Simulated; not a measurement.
# C2H9NOSi: molecular dynamics

Aim: follow the molecule's vibrations and see whether its bonds hold. The start is relaxed first. Runs: 166 steps of 0.5 fs at constant energy, with velocities drawn for 200 K; 166 steps of 1 fs under a Langevin thermostat at 300 K; 40 steps of 4 fs under a Nosé-Hoover thermostat at 1500 K. SMILES of the start: CN(C)[SiH2]O.

All numbers below are computed with an electronic-structure code (RKS PBE-D4/STO-3G).

## (1) The structure to begin with

Bond lengths: Si1–O2 1.680 Å, O2–H3 1.010 Å, Si1–H4 1.460 Å, Si1–N5 1.819 Å, N5–C6 1.470 Å, C6–H7 1.110 Å, C6–H8 1.110 Å, C6–H9 1.110 Å, N5–C10 1.470 Å, C10–H11 1.110 Å, C10–H12 1.110 Å, C10–H13 1.110 Å, Si1–H14 1.459 Å. Angles (14 of 22 angles, heavy atoms first): O2–Si1–N5 109.5°, Si1–N5–C6 120.0°, Si1–N5–C10 120.0°, C6–N5–C10 120.0°, Si1–O2–H3 109.5°, O2–Si1–H4 109.5°, O2–Si1–H14 109.5°, H4–Si1–N5 109.5°, N5–Si1–H14 109.5°, N5–C6–H7 109.5°, N5–C6–H8 109.5°, N5–C6–H9 109.5°, N5–C10–H11 109.5°, N5–C10–H12 109.5°.

As a file:

```xyz
14

Si    0.0000    0.0000    0.0000
O     0.0000    0.0000    1.6800
H    -0.9095   -0.2814    2.0171
H     1.3768    0.0000   -0.4862
N    -0.8572    1.4851   -0.6061
C    -2.2719    1.4087   -0.9981
H    -2.8245    0.7784   -0.2704
H    -2.7088    2.4290   -1.0098
H    -2.3521    0.9607   -2.0106
C    -0.1354    2.7620   -0.7039
H    -0.2436    3.1711   -1.7300
H    -0.5567    3.4827    0.0276
H     0.9399    2.5975   -0.4831
H    -0.6877   -1.1914   -0.4862
```

## (2) Preparing the start

File input.yaml:

```yaml
crystal:
  periodic: [false, false, false]
  atoms:
    - { symbol: Si, position_ang: [0.0, 0.0, 0.0] }
    - { symbol: O, position_ang: [0.0, 0.0, 1.68] }
    - { symbol: H, position_ang: [-0.9095, -0.2814, 2.0171] }
    - { symbol: H, position_ang: [1.3768, 0.0, -0.4862] }
    - { symbol: "N", position_ang: [-0.8572, 1.4851, -0.6061] }
    - { symbol: C, position_ang: [-2.2719, 1.4087, -0.9981] }
    - { symbol: H, position_ang: [-2.8245, 0.7784, -0.2704] }
    - { symbol: H, position_ang: [-2.7088, 2.429, -1.0098] }
    - { symbol: H, position_ang: [-2.3521, 0.9607, -2.0106] }
    - { symbol: C, position_ang: [-0.1354, 2.762, -0.7039] }
    - { symbol: H, position_ang: [-0.2436, 3.1711, -1.73] }
    - { symbol: H, position_ang: [-0.5567, 3.4827, 0.0276] }
    - { symbol: H, position_ang: [0.9399, 2.5975, -0.4831] }
    - { symbol: H, position_ang: [-0.6877, -1.1914, -0.4862] }
basis:
  gaussian: { orbitals: STO-3G }
hamiltonian:
  xc: pbe
  dispersion: d4
relax:
  f_tol: 0.02
  max_steps: 40
```

The run is started by

```bash
dft run input.yaml --threads 1 --pin off --max-ram 2048MiB --backend cpu --events-out ev --progress --plain --runs-dir out
```

Output, cut to the lines that bear on the results:

```text
Warning: RAYON_NUM_THREADS=1 ignored (pool sized by the plan → 1); use --threads N
[...]
Functional definition: PBE
[...]
553 factors; integrals over basis functions are off by at most 1.1e-5 eV
[...]
mean field -13458.53908271 eV, -494.5921887642 hartree, gradient 5.2e-5 eV, S^2 0.000000; 0 other end points of the search recorded, 0 dependent functions left out
[...]
reference -13458.53910862 eV, -494.5921897164 hartree; 25, 25 occupied and 13, 13 virtual orbitals, 553 factors
relax step   1: F+E_penalty+E_count = -13458.81908743 eV  Δ(F+E_penalty+E_count) = +0.000e0 eV  max|allowed force component| = 2.346e0 eV/Å  Δτ_max = 0.0000 Å  (22 SCF iters, accepted)
[...]
relax step   4: F+E_penalty+E_count = -13459.11794265 eV  Δ(F+E_penalty+E_count) = -6.373e-3 eV  max|allowed force component| = 3.770e-1 eV/Å  Δτ_max = 0.2000 Å  (25 SCF iters, accepted)
[...]
relax step   7: F+E_penalty+E_count = -13459.19215046 eV  Δ(F+E_penalty+E_count) = -3.446e-2 eV  max|allowed force component| = 1.679e-1 eV/Å  Δτ_max = 0.2000 Å  (24 SCF iters, accepted)
[...]
relax step  10: F+E_penalty+E_count = -13459.24172883 eV  Δ(F+E_penalty+E_count) = -1.405e-2 eV  max|allowed force component| = 8.162e-2 eV/Å  Δτ_max = 0.0981 Å  (25 SCF iters, accepted)
[...]
relax step  13: F+E_penalty+E_count = -13459.26124714 eV  Δ(F+E_penalty+E_count) = -3.310e-3 eV  max|allowed force component| = 7.933e-2 eV/Å  Δτ_max = 0.0256 Å  (26 SCF iters, accepted)
[...]
reference -13458.97720757 eV, -494.6082895560 hartree; 25, 25 occupied and 13, 13 virtual orbitals, 556 factors
Total energy: -13459.26225778 eV, -494.6187649579 hartree
Atom 0 at    -0.021378     0.005496     0.077638 Å, force    -0.007364     0.005546     0.016025 eV/Å
Atom 1 at    -0.126999     0.298781     1.780048 Å, force     0.001143    -0.004229    -0.018080 eV/Å
Atom 2 at    -1.141428     0.209726     1.964245 Å, force     0.000812    -0.000405     0.001078 eV/Å
Atom 3 at     1.407636    -0.040820    -0.188370 Å, force     0.000147     0.001142     0.001076 eV/Å
Atom 4 at    -0.707888     1.258059    -0.994420 Å, force     0.003834    -0.009190    -0.001196 eV/Å
Atom 5 at    -2.204737     1.360776    -0.999381 Å, force     0.007555    -0.003064     0.006548 eV/Å
Atom 6 at    -2.641930     0.347980    -1.120862 Å, force    -0.001534    -0.005712    -0.000603 eV/Å
Atom 7 at    -2.642162     1.819726    -0.076221 Å, force    -0.001017     0.002676     0.004978 eV/Å
Atom 8 at    -2.532889     1.985017    -1.859003 Å, force    -0.004568     0.007184    -0.009140 eV/Å
Atom 9 at    -0.102530     2.623825    -0.849558 Å, force    -0.001461     0.004707     0.001060 eV/Å
Atom 10 at    -0.423464     3.265482    -1.699381 Å, force     0.002496     0.002929     0.000216 eV/Å
Atom 11 at    -0.385267     3.155764     0.093861 Å, force     0.001529    -0.000611    -0.002736 eV/Å
Atom 12 at     1.003609     2.538023    -0.876241 Å, force    -0.002251     0.001125     0.000184 eV/Å
Atom 13 at    -0.711272    -1.225434    -0.312055 Å, force     0.000680    -0.002097     0.000590 eV/Å
Dipole moment:    -0.250645     0.004846     0.074005 e Å
```

It took 45 s on 1 thread of Intel Xeon Platinum 8488C (Sapphire Rapids), shared host; peak memory 0.16 GiB.

Relaxation path:

```tsv
step	energy from step 1 (eV)	largest force component (eV/Å)
1	0.0000	2.3456
2	-0.2502	0.8652
3	-0.2925	0.3077
4	-0.2989	0.3770
5	-0.3264	0.2759
6	-0.3386	0.4614
7	-0.3731	0.1679
8	-0.4086	0.1879
9x	-0.4057	0.6705
10	-0.4226	0.0816
11	-0.4342	0.1667
12	-0.4389	0.1984
13	-0.4422	0.0793
14	-0.4430	0.0380
15	-0.4431	0.0181
```

Step 1 is the start. 1 step was tried and not accepted (9; marked x where the table lists them).

After: Bond lengths: Si1–O2 1.731 Å, O2–H3 1.035 Å, Si1–H4 1.454 Å, Si1–N5 1.786 Å, N5–C6 1.500 Å, C6–H7 1.110 Å, C6–H8 1.120 Å, C6–H9 1.112 Å, N5–C10 1.501 Å, C10–H11 1.112 Å, C10–H12 1.119 Å, C10–H13 1.110 Å, Si1–H14 1.464 Å. Angles (14 of 22 angles, heavy atoms first): O2–Si1–N5 116.6°, Si1–N5–C6 115.7°, Si1–N5–C10 115.2°, C6–N5–C10 109.9°, Si1–O2–H3 102.7°, O2–Si1–H4 104.2°, O2–Si1–H14 112.1°, H4–Si1–N5 106.9°, N5–Si1–H14 104.4°, N5–C6–H7 109.3°, N5–C6–H8 114.5°, N5–C6–H9 109.6°, N5–C10–H11 109.6°, N5–C10–H12 114.3°.

## (3) Run 1

166 steps of 0.5 fs at constant energy, with velocities drawn for 200 K, from the relaxed start.

File input.yaml:

```yaml
crystal:
  periodic: [false, false, false]
  atoms:
    - { symbol: Si, position_ang: [-0.021378, 0.005496, 0.077638] }
    - { symbol: O, position_ang: [-0.126999, 0.298781, 1.780048] }
    - { symbol: H, position_ang: [-1.141428, 0.209726, 1.964245] }
    - { symbol: H, position_ang: [1.407636, -0.04082, -0.18837] }
    - { symbol: "N", position_ang: [-0.707888, 1.258059, -0.99442] }
    - { symbol: C, position_ang: [-2.204737, 1.360776, -0.999381] }
    - { symbol: H, position_ang: [-2.64193, 0.34798, -1.120862] }
    - { symbol: H, position_ang: [-2.642162, 1.819726, -0.076221] }
    - { symbol: H, position_ang: [-2.532889, 1.985017, -1.859003] }
    - { symbol: C, position_ang: [-0.10253, 2.623825, -0.849558] }
    - { symbol: H, position_ang: [-0.423464, 3.265482, -1.699381] }
    - { symbol: H, position_ang: [-0.385267, 3.155764, 0.093861] }
    - { symbol: H, position_ang: [1.003609, 2.538023, -0.876241] }
    - { symbol: H, position_ang: [-0.711272, -1.225434, -0.312055] }
basis:
  gaussian: { orbitals: STO-3G }
hamiltonian:
  xc: pbe
  dispersion: d4
md:
  timestep: 0.5
  n_steps: 166
  ensemble: nve
  temperature: 200.0
  initial_velocities: maxwell_boltzmann
  seed: 743134
```

The run is started by

```bash
dft run input.yaml --threads 1 --pin off --max-ram 2048MiB --backend cpu --events-out ev --progress --plain --runs-dir out
```

Output, cut to the lines that bear on the results:

```text
Warning: RAYON_NUM_THREADS=1 ignored (pool sized by the plan → 1); use --threads N
[...]
[... 1 set-up line as earlier in the session ...]
[...]
553 factors; integrals over basis functions are off by at most 1.4e-5 eV
[...]
mean field -13458.97718629 eV, -494.6082887739 hartree, gradient 6.3e-5 eV, S^2 0.000000; 0 other end points of the search recorded, 0 dependent functions left out
[...]
reference -13458.97721136 eV, -494.6082896950 hartree; 25, 25 occupied and 13, 13 virtual orbitals, 553 factors
md step     0: t =     0.00 fs  T =   200.0 K  F+E_penalty+E_count = -13459.26223651 eV  E_kin = 0.310224 eV  conserved = -13458.95201251 eV  (22 SCF iters)
[...]
md step    20: t =    10.00 fs  T =   138.0 K  F+E_penalty+E_count = -13459.16547638 eV  E_kin = 0.214014 eV  conserved = -13458.95146279 eV  (27 SCF iters)
[...]
md step    40: t =    20.00 fs  T =   122.5 K  F+E_penalty+E_count = -13459.14112907 eV  E_kin = 0.189946 eV  conserved = -13458.95118349 eV  (20 SCF iters)
[...]
md step    60: t =    30.00 fs  T =   111.9 K  F+E_penalty+E_count = -13459.12444889 eV  E_kin = 0.173540 eV  conserved = -13458.95090911 eV  (21 SCF iters)
[...]
md step    80: t =    40.00 fs  T =   108.1 K  F+E_penalty+E_count = -13459.11835125 eV  E_kin = 0.167601 eV  conserved = -13458.95075046 eV  (21 SCF iters)
md step    81: t =    40.50 fs  T =   115.5 K  F+E_penalty+E_count = -13459.13002958 eV  E_kin = 0.179135 eV  conserved = -13458.95089502 eV  (24 SCF iters)
md step    82: t =    41.00 fs  T =   121.3 K  F+E_penalty+E_count = -13459.13914834 eV  E_kin = 0.188114 eV  conserved = -13458.95103465 eV  (21 SCF iters)
```

## (4) The log goes on: dynamics from the start

Output, continued, cut to the lines that bear on the results:

```text
md step    83: t =    41.50 fs  T =   124.1 K  F+E_penalty+E_count = -13459.14356284 eV  E_kin = 0.192440 eV  conserved = -13458.95112265 eV  (28 SCF iters)
[...]
md step   104: t =    52.00 fs  T =   120.1 K  F+E_penalty+E_count = -13459.13729285 eV  E_kin = 0.186336 eV  conserved = -13458.95095655 eV  (23 SCF iters)
[...]
md step   125: t =    62.50 fs  T =   123.6 K  F+E_penalty+E_count = -13459.14257787 eV  E_kin = 0.191774 eV  conserved = -13458.95080343 eV  (23 SCF iters)
[...]
md step   146: t =    73.00 fs  T =   111.0 K  F+E_penalty+E_count = -13459.12304517 eV  E_kin = 0.172210 eV  conserved = -13458.95083567 eV  (20 SCF iters)
[...]
md step   165: t =    82.50 fs  T =   102.1 K  F+E_penalty+E_count = -13459.10896000 eV  E_kin = 0.158405 eV  conserved = -13458.95055498 eV  (27 SCF iters)
[...]
Atom 4 at    -0.731869     1.250495    -0.998411 Å, force    -0.253362     0.751942     0.015369 eV/Å
Atom 5 at    -2.227854     1.415985    -0.982283 Å, force     0.242384    -0.600467    -0.894659 eV/Å
Atom 6 at    -2.684996     0.412059    -0.910763 Å, force    -0.210598    -0.088206     0.060831 eV/Å
Atom 7 at    -2.649434     2.062996    -0.199248 Å, force    -0.007552     0.279110     0.774920 eV/Å
Atom 8 at    -2.565424     1.872175    -1.943192 Å, force     0.125451    -0.098909    -0.005709 eV/Å
Atom 9 at    -0.095568     2.623075    -0.946536 Å, force    -0.934573     0.089366     0.151768 eV/Å
Atom 10 at    -0.430653     3.269850    -1.824608 Å, force     0.521838    -0.765454     0.571507 eV/Å
Atom 11 at    -0.410807     3.191340    -0.014217 Å, force     0.513521    -0.188923    -0.441606 eV/Å
Atom 12 at     0.991645     2.421073    -0.950371 Å, force     0.221795     0.667529    -0.063797 eV/Å
Atom 13 at    -0.517734    -1.233165    -0.408243 Å, force     0.059261     0.185882     0.213964 eV/Å
Dipole moment:    -0.248438    -0.004070     0.088120 e Å
```

Wall time 6.8 min (1 thread of Intel Xeon Platinum 8488C (Sapphire Rapids), shared host); peak memory 0.11 GiB.

## (5) The trajectory

One step in 12; energies are changes from step 0:

```tsv
time (fs)	T (K)	potential energy change (meV/atom)	total energy change (meV/atom)
0.0	200	0.0	0.00
6.0	83	13.0	0.09
12.0	118	9.2	0.10
18.0	93	11.9	0.12
24.0	66	15.0	0.12
30.0	112	9.8	0.08
36.0	60	15.6	0.10
42.0	123	8.6	0.06
48.0	87	12.7	0.09
54.0	105	10.6	0.09
60.0	113	9.8	0.09
66.0	87	12.7	0.13
72.0	101	11.1	0.12
78.0	96	11.7	0.09
83.0	107	10.4	0.09
```

time (fs), T (K) and a bar:
```
      0.0        200 ##############################
      3.5        100 #########
      7.0         70 ##
     11.0        139 #################
     14.5        106 ##########
     18.0         93 #######
     21.5        111 ###########
     25.5         77 ####
     29.0         97 ########
     32.5         94 #######
     36.0         60 
     39.5        100 #########
     43.5        100 #########
     47.0         80 ####
     50.5        109 ##########
     54.0        105 ##########
     57.5         97 ########
     61.5        113 ###########
     65.0        108 ##########
     68.5        118 ############
     72.0        101 #########
     76.0         84 #####
     79.5        114 ############
     83.0        107 ##########
```

## (6) Snapshots as a file

Positions (Å) and forces (eV/Å):

```xyz
14
time_fs=12.0 T=118 dE=0.1283
Si   -0.023    0.008    0.077    0.117   -0.084    0.160
O    -0.142    0.279    1.766    0.749    0.031    0.345
H    -1.137    0.237    1.981   -0.658   -0.046   -0.029
H     1.420   -0.094   -0.122   -0.155    0.044   -0.133
N    -0.691    1.275   -0.943   -0.631    0.166   -0.379
C    -2.207    1.338   -0.987    0.354    0.259    0.146
H    -2.633    0.325   -1.198    0.240    0.262   -0.005
H    -2.658    1.693   -0.013    0.017    0.018   -0.448
H    -2.529    2.043   -1.805    0.108   -0.350    0.439
C    -0.094    2.652   -0.888   -0.823   -1.084   -1.095
H    -0.430    3.166   -1.818    0.064    0.443    0.379
H    -0.348    3.215    0.009   -0.505    0.803    0.720
H     0.986    2.572   -0.914    1.113   -0.145   -0.110
H    -0.780   -1.153   -0.364    0.010   -0.317    0.010
14
time_fs=23.5 T=68 dE=0.2066
Si   -0.026    0.000    0.080    0.984    0.621   -0.290
O    -0.148    0.261    1.785   -0.477   -0.053   -0.085
H    -1.188    0.247    1.871    0.304    0.040    0.308
H     1.410   -0.096   -0.213   -0.316    0.079    0.130
N    -0.712    1.306   -0.924    0.912   -0.354    0.028
C    -2.169    1.328   -0.964   -1.759    0.438   -0.736
H    -2.522    0.311   -1.278   -0.113    0.349    0.284
H    -2.731    1.636   -0.023    0.451   -0.249   -0.255
H    -2.518    2.058   -1.753    0.196   -0.422    0.325
C    -0.093    2.658   -0.935   -0.704    0.161   -0.448
H    -0.395    3.293   -1.796   -0.084   -0.605   -0.612
H    -0.391    3.304   -0.111   -0.045    0.362    1.402
H     0.988    2.566   -0.955    0.955   -0.065    0.094
H    -0.722   -1.197   -0.335   -0.303   -0.303   -0.144
14
time_fs=35.5 T=55 dE=0.2271
Si   -0.018    0.004    0.073    0.394    0.689    0.646
O    -0.163    0.237    1.801   -0.020    0.006   -0.036
H    -1.191    0.278    1.994    0.504   -0.118   -0.462
H     1.426   -0.046   -0.222   -0.425   -0.051    0.278
N    -0.686    1.308   -0.910   -0.948   -0.285   -0.371
C    -2.205    1.333   -0.979    0.486   -0.107    0.707
H    -2.590    0.314   -1.243    0.203    0.325   -0.050
H    -2.661    1.589    0.029   -0.048    0.159   -0.653
H    -2.555    2.067   -1.746    0.082   -0.162    0.256
C    -0.093    2.688   -0.953    0.716   -2.108    0.290
H    -0.416    3.081   -1.918   -0.191    1.160   -0.325
H    -0.326    3.302   -0.069   -0.477    0.721    0.111
H     1.015    2.567   -0.962   -0.090    0.110   -0.151
H    -0.728   -1.189   -0.333   -0.186   -0.337   -0.238
14
time_fs=47.5 T=83 dE=0.1826
Si   -0.012    0.021    0.090    0.990    0.270   -0.117
O    -0.153    0.212    1.799    0.111   -0.004   -0.200
H    -1.175    0.219    1.881   -0.554    0.029    0.446
H     1.453   -0.047   -0.071   -0.519    0.082   -0.237
N    -0.716    1.295   -0.926    0.660    0.175   -0.031
C    -2.197    1.345   -0.966   -0.433    0.269   -0.128
H    -2.597    0.348   -1.246   -0.011   -0.069    0.174
H    -2.725    1.698   -0.035    0.280   -0.182   -0.035
H    -2.504    2.050   -1.758   -0.112    0.165   -0.281
C    -0.092    2.651   -0.970    0.387    0.909    0.875
H    -0.382    3.254   -1.840   -0.372   -0.310   -1.017
H    -0.401    3.357   -0.142    0.312   -0.604    0.260
H     1.033    2.615   -0.998   -0.623   -0.340    0.238
H    -0.707   -1.146   -0.419   -0.116   -0.391    0.053
14
time_fs=59.5 T=114 dE=0.1343
Si   -0.001    0.039    0.099    0.228   -0.136   -0.482
O    -0.163    0.189    1.797    0.630    0.269    0.566
H    -1.165    0.154    2.012   -0.290   -0.079   -0.295
H     1.451    0.029   -0.176   -0.512    0.090    0.256
N    -0.712    1.286   -0.948   -0.500   -0.230   -0.083
C    -2.205    1.378   -0.982    0.382   -0.327    0.323
H    -2.608    0.364   -1.125   -0.269   -0.306   -0.122
H    -2.656    1.788   -0.052   -0.149    0.201    0.237
H    -2.536    2.019   -1.814   -0.050    0.168   -0.330
C    -0.108    2.644   -0.965    0.124   -0.288    0.712
H    -0.429    3.137   -1.918    0.260    0.303    0.476
H    -0.375    3.271   -0.043    0.182   -0.191   -0.986
H     0.987    2.452   -0.956    0.076    0.620   -0.158
H    -0.626   -1.202   -0.343   -0.111   -0.096   -0.116
14
time_fs=71.0 T=104 dE=0.1499
Si    0.002    0.046    0.091    0.644   -0.199    0.278
O    -0.155    0.185    1.829   -0.887    0.006   -0.562
H    -1.194    0.025    1.905    0.691    0.103    0.250
H     1.446    0.180   -0.161   -0.385   -0.202    0.090
N    -0.728    1.261   -0.974    0.390    0.093    0.074
C    -2.222    1.391   -0.985    0.558    0.154   -0.383
H    -2.708    0.406   -1.017    0.010   -0.460   -0.019
H    -2.606    1.931   -0.109   -0.395    0.416    0.533
H    -2.526    1.950   -1.893   -0.113    0.116   -0.069
C    -0.089    2.619   -0.947   -1.160    1.800   -0.352
H    -0.405    3.198   -1.876    0.030   -0.488    0.738
H    -0.380    3.292   -0.060    0.119   -0.768   -0.666
H     1.010    2.630   -0.988    0.419   -0.717    0.151
H    -0.584   -1.236   -0.327    0.078    0.144   -0.064
14
time_fs=83.0 T=107 dE=0.1455
Si    0.012    0.048    0.099   -0.030   -0.325   -0.002
O    -0.161    0.191    1.823   -0.086    0.027   -0.148
H    -1.135   -0.107    2.023    0.145    0.061   -0.234
H     1.460    0.169   -0.104   -0.307    0.004    0.002
N    -0.732    1.250   -0.998   -0.253    0.752    0.015
C    -2.228    1.416   -0.982    0.242   -0.601   -0.895
H    -2.685    0.412   -0.911   -0.211   -0.088    0.061
H    -2.649    2.063   -0.199   -0.008    0.279    0.775
H    -2.565    1.872   -1.943    0.126   -0.099   -0.006
C    -0.096    2.623   -0.947   -0.935    0.089    0.152
H    -0.431    3.270   -1.825    0.522   -0.765    0.572
H    -0.411    3.191   -0.014    0.513   -0.189   -0.442
H     0.992    2.421   -0.950    0.222    0.667   -0.064
H    -0.518   -1.233   -0.408    0.059    0.186    0.214
```

On run 1: The temperature starts at 200 K and averages 103 K in the second half, where it ranges from 75 to 131 K. About half is expected from a start at a minimum: kinetic energy passes into potential energy until both shares match. The total energy strays from its start by at most 0.15 meV/atom, 1.3 % of the mean kinetic energy, so a step of 0.5 fs is short enough over this time. The bonds all hold.

## (7) Run 2

166 steps of 1 fs under a Langevin thermostat at 300 K, starting from the last frame of an earlier run, with new velocities.

File input.yaml:

```yaml
crystal:
  periodic: [false, false, false]
  atoms:
    - { symbol: Si, position_ang: [0.012134, 0.047556, 0.098493] }
    - { symbol: O, position_ang: [-0.16052, 0.190484, 1.823164] }
    - { symbol: H, position_ang: [-1.135482, -0.106946, 2.022842] }
    - { symbol: H, position_ang: [1.459795, 0.169275, -0.104357] }
    - { symbol: "N", position_ang: [-0.731869, 1.250495, -0.998411] }
    - { symbol: C, position_ang: [-2.227854, 1.415985, -0.982283] }
    - { symbol: H, position_ang: [-2.684996, 0.412059, -0.910763] }
    - { symbol: H, position_ang: [-2.649434, 2.062996, -0.199248] }
    - { symbol: H, position_ang: [-2.565424, 1.872175, -1.943192] }
    - { symbol: C, position_ang: [-0.095568, 2.623075, -0.946536] }
    - { symbol: H, position_ang: [-0.430653, 3.26985, -1.824608] }
    - { symbol: H, position_ang: [-0.410807, 3.19134, -0.014217] }
    - { symbol: H, position_ang: [0.991645, 2.421073, -0.950371] }
    - { symbol: H, position_ang: [-0.517734, -1.233165, -0.408243] }
basis:
  gaussian: { orbitals: STO-3G }
hamiltonian:
  xc: pbe
  dispersion: d4
md:
  timestep: 1.0
  n_steps: 166
  ensemble: nvt_langevin
  temperature: 300.0
  initial_velocities: maxwell_boltzmann
  seed: 340834
  friction: 0.05
```

The run is started by

```bash
dft run input.yaml --threads 1 --pin off --max-ram 2048MiB --backend cpu --events-out ev --progress --plain --runs-dir out
```

Output, cut to the lines that bear on the results:

```text
Warning: RAYON_NUM_THREADS=1 ignored (pool sized by the plan → 1); use --threads N
[...]
[... 1 set-up line as earlier in the session ...]
[...]
554 factors; integrals over basis functions are off by at most 1.5e-5 eV
[...]
mean field -13458.83539906 eV, -494.6030781893 hartree, gradient 4.3e-5 eV, S^2 0.000000; 0 other end points of the search recorded, 0 dependent functions left out
[...]
reference -13458.83542434 eV, -494.6030791183 hartree; 25, 25 occupied and 13, 13 virtual orbitals, 554 factors
md step     0: t =     0.00 fs  T =   278.6 K  F+E_penalty+E_count = -13459.11674366 eV  E_kin = 0.504114 eV  (22 SCF iters)
[...]
md step    20: t =    20.00 fs  T =   293.7 K  F+E_penalty+E_count = -13458.87153170 eV  E_kin = 0.531427 eV  (27 SCF iters, 3 dispersion substeps)
[...]
md step    40: t =    40.00 fs  T =   325.6 K  F+E_penalty+E_count = -13458.82065342 eV  E_kin = 0.589261 eV  (27 SCF iters, 3 dispersion substeps)
[...]
md step    60: t =    60.00 fs  T =   278.9 K  F+E_penalty+E_count = -13458.64940221 eV  E_kin = 0.504667 eV  (27 SCF iters, 3 dispersion substeps)
[...]
md step    80: t =    80.00 fs  T =   337.3 K  F+E_penalty+E_count = -13458.72206716 eV  E_kin = 0.610480 eV  (26 SCF iters, 3 dispersion substeps)
md step    81: t =    81.00 fs  T =   333.9 K  F+E_penalty+E_count = -13458.77785613 eV  E_kin = 0.604265 eV  (26 SCF iters, 3 dispersion substeps)
md step    82: t =    82.00 fs  T =   349.3 K  F+E_penalty+E_count = -13458.81710907 eV  E_kin = 0.632193 eV  (25 SCF iters, 3 dispersion substeps)
```

(Continued in part 2 of 2.)
